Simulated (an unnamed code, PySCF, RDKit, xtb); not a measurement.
**Solving CH3BCl2Ge, step by step**

Task: start from the formula CH3BCl2Ge, draw up candidate structures, narrow them down in stages, and characterise the one that lies lowest at 298.15 K.

The funnel: GFN2-xTB relaxations, single points with a density functional, relaxations at PBE0-D3(BJ)/pcseg-1, harmonic vibrations, and a last energy at a higher level. All values are calculated.

7 further runs of the same task are left out: 7 set aside as unsound or not needed.

### 1 Drawing up candidates

All bonding patterns within simple valence rules are listed by program: one Lewis structure each, at most two rings and one unusual centre or charged pair. O–O, O–halogen and N–halogen bonds and N–N–N chains are not drawn. That gives 121 candidates.

c002 Cl[B@H-]1[GeH+][C@@H]1Cl; c007 Cl/B=[C](/Cl)[GeH3]; c011 Cl[BH][GeH2][C]Cl (triplet); c034 ClC/[B]=[GeH]\[Cl]; c042 ClC(Cl)[BH][GeH]; c059 [BH2][Ge-](=[CH+])([Cl])[Cl]; c066 [B][CH2][GeH]([Cl])[Cl] (triplet); c070 [B+]=[Ge-]([CH3])([Cl])[Cl]; c071 ClB[C@H](Cl)[GeH]; c088 Cl[BH-](Cl)[C+]=[GeH2]; c090 [CH2]=[Ge]([Cl])[BH]Cl; c104 Cl/[C+]=[B-](/Cl)[GeH3]; c138 Cl/C=[B-](/Cl)[GeH2+]; c140 [CH+]=[B-](Cl)[GeH2][Cl]; c141 Cl[B]1[GeH2][C@@H]1Cl; c164 Cl[C]1(Cl)[BH2-][GeH+]1; c166 [BH2][Ge][CH](Cl)Cl; c173 ClC[B](Cl)[GeH] (triplet); c178 C=[BH-][Ge+]([Cl])[Cl]; c185 C[B]=[Ge]([Cl])[Cl]; c191 Cl/[BH-]=[C+]\[GeH2][Cl]; c192 Cl/C=[B-](\Cl)[GeH2+]; c199 Cl[BH][Ge][CH2]Cl; c206 B=[C](Cl)[GeH2][Cl]; c228 C=[B][GeH]([Cl])[Cl]; c229 B[C@H](Cl)[Ge][Cl] (triplet); c250 [CH3]/[Ge]([Cl])=[B]/Cl; c251 ClB[C](Cl)=[GeH2]; c257 [Cl][Ge]1([Cl])[BH][CH2]1; c261 Cl[B-](Cl)=[C+][GeH3]; c274 Cl/C=[B]/[GeH2][Cl]; c288 Cl[B-]1(Cl)[CH2][GeH+]1; c290 Cl[C@H]1[BH][Ge@@H]1[Cl]; c295 [CH+]=[BH-][GeH]([Cl])[Cl]; c300 [BH+][Ge-](=[CH2])([Cl])[Cl]; c308 Cl/C=[B]\[GeH2][Cl]; c324 ClB(Cl)[CH]=[GeH2]; c325 [BH2]/[Ge]([Cl])=[CH]\Cl; c334 B[CH]=[Ge]([Cl])[Cl]; c373 [CH+]=[Ge@H-]([Cl])[BH]Cl; and 81 more.

Candidates are built by distance geometry, with a force field where one applies, in up to four conformers (letters a to d). 10 starts with atoms placed at random are added, to find patterns that the rules miss.

### 2 Cheap relaxation of all starts

All 218 starts are relaxed the same way. One of them, c229c (enumerated, embedded by distance geometry and UFF), in full:

start.xyz

```xyz
8
c229c
C      0.311654    -0.217580    -0.696389
B     -0.887954    -0.625215    -1.921293
Cl     0.301766    -1.581117     0.485602
Cl     1.670150     1.995590     1.456577
Ge     0.057557     1.527790    -0.236470
H     -2.032869    -0.650543    -1.275474
H     -0.558519    -1.019585    -3.007081
H      1.255124    -0.145160    -1.117197
```

Started as:

```bash
$ xtb start.xyz --gfn 2 --opt --uhf 2
```

What it wrote, cut to the lines that bear on the results:

```text
* xtb version 6.7.1
[...]
          :  # basis functions                  41          :
[...]
          :  # electrons                        28          :
[...]
          :  Hamiltonian                  GFN2-xTB          :
[...]
          :  net charge                          0          :
          :  unpaired electrons                  2          :
[...]
   *** convergence criteria satisfied after 21 iterations ***
[...]
   *** GEOMETRY OPTIMIZATION CONVERGED AFTER 26 ITERATIONS ***
[...]
   *** convergence criteria satisfied after 3 iterations ***
[...]
         ::                     SUMMARY                     ::
         :::::::::::::::::::::::::::::::::::::::::::::::::::::
         :: total energy             -15.909746919439 Eh    ::
         :: gradient norm              0.000169486086 Eh/a0 ::
         :: HOMO-LUMO gap              2.945353906961 eV    ::
         ::.................................................::
         :: SCC energy               -15.970806643366 Eh    ::
         :: -> isotropic ES            0.012741715007 Eh    ::
         :: -> anisotropic ES          0.003418745540 Eh    ::
         :: -> anisotropic XC          0.002460670067 Eh    ::
         :: -> dispersion             -0.006894525288 Eh    ::
         :: repulsion energy           0.061059723926 Eh    ::
         :: add. restraining           0.000000000000 Eh    ::
         :: total charge               0.000000000000 e     ::
         :::::::::::::::::::::::::::::::::::::::::::::::::::::
[...]
        15        1.0000           -0.3111459              -8.4667 (HOMO)
        16                         -0.2029061              -5.5214 (LUMO)
[...]
          | TOTAL ENERGY              -15.909746919439 Eh   |
          | GRADIENT NORM               0.000169486086 Eh/α |
          | HOMO-LUMO GAP               2.945353906961 eV   |
           -------------------------------------------------
[...]
```

### 3 Distinct minima at GFN2-xTB

218 of the 218 relaxations converged; 68 ended on a minimum already found. 150 distinct structures remain, the lowest 22 here:

```csv
label,start,SMILES after,spin,energy (kcal/mol),note
c474b,drawn,[Cl][Ge]1[CH2][BH][Cl]1 ‡,singlet,0.0,bonds changed
c474a,drawn,[Cl][Ge]1[CH2][BH][Cl]1 ‡,singlet,1.8,bonds changed
c533b,drawn,[CH2]1[BH]2[Cl][Ge]1[Cl]2 ‡,singlet,6.8,bonds changed
c257a,drawn,[BH][CH2].[Cl][Ge][Cl] ‡,singlet,22.4,fell apart
c445,random,[BH][CH2].[Cl][Ge][Cl] ‡,singlet,22.7,fell apart
c178a,drawn,[BH][CH2].[Cl][Ge][Cl] ‡,singlet,22.9,fell apart
c820a,drawn,[BH][CH2].[Cl][Ge][Cl] ‡,singlet,23.0,fell apart
c300a,drawn,[BH][CH2].[Cl][Ge][Cl] ‡,singlet,23.2,fell apart
c623b,drawn,[BH2][CH]1[Cl][Ge]1[Cl] ‡,singlet,24.6,bonds changed
c789a,drawn and random,[CH3][B]1[Cl][Ge]1[Cl] ‡,singlet,24.6,bonds changed
c185a,drawn,[CH3][B]1[Cl][Ge]1[Cl] ‡,singlet,24.7,bonds changed
c668a,drawn,[BH2][CH]1[Cl][Ge]1[Cl] ‡,singlet,25.1,bonds changed
c656a,drawn,[Cl][B]1[CH2][GeH][Cl]1 ‡,singlet,26.5,bonds changed
c178b,drawn,[CH2][BH][Ge]([Cl])[Cl] ‡,singlet,27.3,
c288a,drawn,[Cl][B]1[CH2][GeH][Cl]1 ‡,singlet,29.3,bonds changed
c674a,drawn,[BH2]1[Cl][Ge]2[Cl][CH]12 ‡,singlet,29.7,bonds changed
c059a,drawn,[Cl][Ge]1[CH]2[BH2][Cl]21 ‡,singlet,31.0,bonds changed
c656b,drawn,[Cl][B]1[CH2][GeH][Cl]1 ‡,singlet,31.7,bonds changed
c648,random,[Cl][Ge][CH]1[BH2][Cl]1 ‡,singlet,33.6,
c564a,drawn,B[CH]=[Ge]([Cl])[Cl],singlet,39.1,bonds changed
c496b,drawn,[BH]1[CH][Cl][GeH][Cl]1 ‡,singlet,40.3,bonds changed
c468b,drawn,[CH2][B][Cl][GeH][Cl] ‡,singlet,40.7,bonds changed
```

‡ marks the bonded skeleton alone, with all bonds drawn single: no Lewis structure was assigned that passes a check against the bond lengths.

GFN2-xTB has no spin polarisation, so it can't rank spin states and is rough for open shells.

### 4 Single points on the low minima

A choice of the minima (the low ones first, few conformers of a pattern, up to a cap) and the lowest that fell apart get a single point at r2SCAN-D4/def2-SVP on the tight-binding geometry, and one at HF/STO-3G for comparison. The lowest singlets are also tried as triplets at the same geometry (label ending in t). The first, c474b:

input.yaml

```yaml
crystal:
  periodic: [false, false, false]
  atoms:
    - {symbol: C, position_ang: [-0.201177, 1.728355, 2.093806]}
    - {symbol: B, position_ang: [-1.402731, 1.190050, 1.375625]}
    - {symbol: Cl, position_ang: [-1.363625, -0.572419, 1.260266]}
    - {symbol: Cl, position_ang: [0.838939, 1.180205, -1.060954]}
    - {symbol: Ge, position_ang: [1.024757, 0.324517, 0.928792]}
    - {symbol: H, position_ang: [-2.160821, 1.751081, 0.687263]}
    - {symbol: H, position_ang: [0.050788, 1.331459, 3.075984]}
    - {symbol: H, position_ang: [0.010183, 2.792742, 2.068830]}
basis:
  gaussian: {orbitals: def2-SVP}
total_charge: 0
hamiltonian: {xc: {name: r2SCAN}, dispersion: d4}
scf: {lower_state_search: "off"}
output: {orbitals: {seedname: orbitals}}
```

Started as:

```bash
$ dft run input.yaml --threads 2 --pin off --max-ram 4350MiB --events-out events.jsonl --progress --plain --runs-dir runs
```

What it wrote, cut to the lines that bear on the results:

```text
Warning: RAYON_NUM_THREADS=2 ignored (pool sized by the plan → 2); use --threads N
Functional definition: r2SCAN
  name "r2SCAN"
[...]
1227 factors; their error is unknown
[...]
mean field -83308.52002570 eV, -3061.5316424015 hartree, gradient 9.4e-6 eV, S^2 0.000000; 0 other end points of the search recorded, 0 dependent functions left out
reference -83308.52003466 eV, -3061.5316427306 hartree; 40, 40 occupied and 71, 71 virtual orbitals, 1227 factors
Total energy: -83308.58003284 eV, -3061.5338476231 hartree
Checks for a lower state left out: stability, starts, cluster_reference, orbital_swaps, neighbouring_geometries, increment
```

Run time: 1.8 s. Hardware: 2 threads of Intel Xeon Platinum 8259CL at 2.50GHz (Skylake/Cascade Lake), shared host; peak memory 0.16 GiB.

Relative energies in kcal/mol, each column from its lowest structure that stays in one piece:

```csv
label,SMILES,spin,GFN2-xTB,HF/STO-3G,r2SCAN-D4/def2-SVP
c474b,[Cl][Ge]1[CH2][BH][Cl]1 ‡,singlet,0.0,7.6,0.0
c474a,[Cl][Ge]1[CH2][BH][Cl]1 ‡,singlet,1.8,10.1,2.5
c533b,[CH2]1[BH]2[Cl][Ge]1[Cl]2 ‡,singlet,6.8,0.0,5.1
c656a,[Cl][B]1[CH2][GeH][Cl]1 ‡,singlet,26.5,29.5,5.6
c185a,[CH3][B]1[Cl][Ge]1[Cl] ‡,singlet,24.7,15.8,8.9
c789a,[CH3][B]1[Cl][Ge]1[Cl] ‡,singlet,24.6,16.0,8.9
c288a,[Cl][B]1[CH2][GeH][Cl]1 ‡,singlet,29.3,33.5,10.3
c178b,[CH2][BH][Ge]([Cl])[Cl] ‡,singlet,27.3,51.8,27.6
c257a,[BH][CH2].[Cl][Ge][Cl] ‡,singlet,22.4,52.1,33.4
c623b,[BH2][CH]1[Cl][Ge]1[Cl] ‡,singlet,24.6,39.3,38.3
c668a,[BH2][CH]1[Cl][Ge]1[Cl] ‡,singlet,25.1,39.4,38.4
c674a,[BH2]1[Cl][Ge]2[Cl][CH]12 ‡,singlet,29.7,34.8,42.4
c474bt,[Cl][Ge]1[CH2][BH][Cl]1 ‡,triplet,–,–,68.3
c533bt,[CH2]1[BH]2[Cl][Ge]1[Cl]2 ‡,triplet,–,–,73.4
```

‡ marks the bonded skeleton alone, with all bonds drawn single: no Lewis structure was assigned that passes a check against the bond lengths.

### 5 A second chance for lost patterns

Some ordinary bonding patterns rearranged or fell apart under GFN2-xTB. Their starts are relaxed at r2SCAN-D4/def2-SVP instead (label ending in r). The first, c141ar:

input.yaml

```yaml
crystal:
  periodic: [false, false, false]
  atoms:
    - {symbol: C, position_ang: [-0.117130, 1.432385, 0.721811]}
    - {symbol: B, position_ang: [-1.466315, 1.526833, 1.535330]}
    - {symbol: Cl, position_ang: [-3.238623, 2.034873, 1.723190]}
    - {symbol: Cl, position_ang: [0.634485, 3.041935, 0.523761]}
    - {symbol: Ge, position_ang: [0.298013, 0.625034, 2.306450]}
    - {symbol: H, position_ang: [0.762971, 1.532458, 3.504044]}
    - {symbol: H, position_ang: [-0.004172, -0.896475, 2.522412]}
    - {symbol: H, position_ang: [-0.156169, 0.764485, -0.182126]}
basis:
  gaussian:
    orbitals: def2-SVP
hamiltonian:
  xc: {name: r2SCAN}
  dispersion: d4
scf:
  lower_state_search: "off"
relax:
  f_tol: 0.01
output: {orbitals: {seedname: orbitals}}
```

Started as:

```bash
$ dft run input.yaml --threads 2 --pin off --max-ram 4350MiB --events-out events.jsonl --progress --plain --runs-dir runs
```

What it wrote, cut to the lines that bear on the results:

```text
Warning: RAYON_NUM_THREADS=2 ignored (pool sized by the plan → 2); use --threads N
[...]
[... 2 set-up lines as earlier in the session ...]
[...]
1227 factors; their error is unknown
[...]
mean field -83304.70300886 eV, -3061.3913696200 hartree, gradient 4.4e-6 eV, S^2 0.000000; 0 other end points of the search recorded, 0 dependent functions left out
[...]
reference -83304.70301763 eV, -3061.3913699421 hartree; 40, 40 occupied and 71, 71 virtual orbitals, 1227 factors
[...]
Atom 4 at    -0.197417     0.461990     2.658119 Å, force     0.000263    -0.001217    -0.001663 eV/Å
Atom 5 at     0.305440     1.003226     4.008652 Å, force     0.000110     0.000229     0.000489 eV/Å
Atom 6 at     0.729441    -0.656254     2.170812 Å, force    -0.000214     0.000712     0.000403 eV/Å
Atom 7 at     0.225130     0.665809     0.157785 Å, force    -0.000688     0.001543     0.001356 eV/Å
Dipole moment:     0.232624    -0.408354     0.236097 e Å
Checks for a lower state left out: stability, starts, cluster_reference, orbital_swaps, neighbouring_geometries, increment
```

It took 46 s on 2 threads of Intel Xeon Platinum 8259CL at 2.50GHz (Skylake/Cascade Lake), shared host; peak memory 0.17 GiB.

Energies at r2SCAN-D4/def2-SVP after that relaxation, from the lowest structure of the screen (which was not relaxed at this level):

```csv
label,SMILES,spin,energy (kcal/mol)
c141ar,[Cl][CH][B]([Cl])[GeH2] ‡,singlet,54.7
```

‡ marks the bonded skeleton alone, with all bonds drawn single: no Lewis structure was assigned that passes a check against the bond lengths.

[end of part 1 of 3]
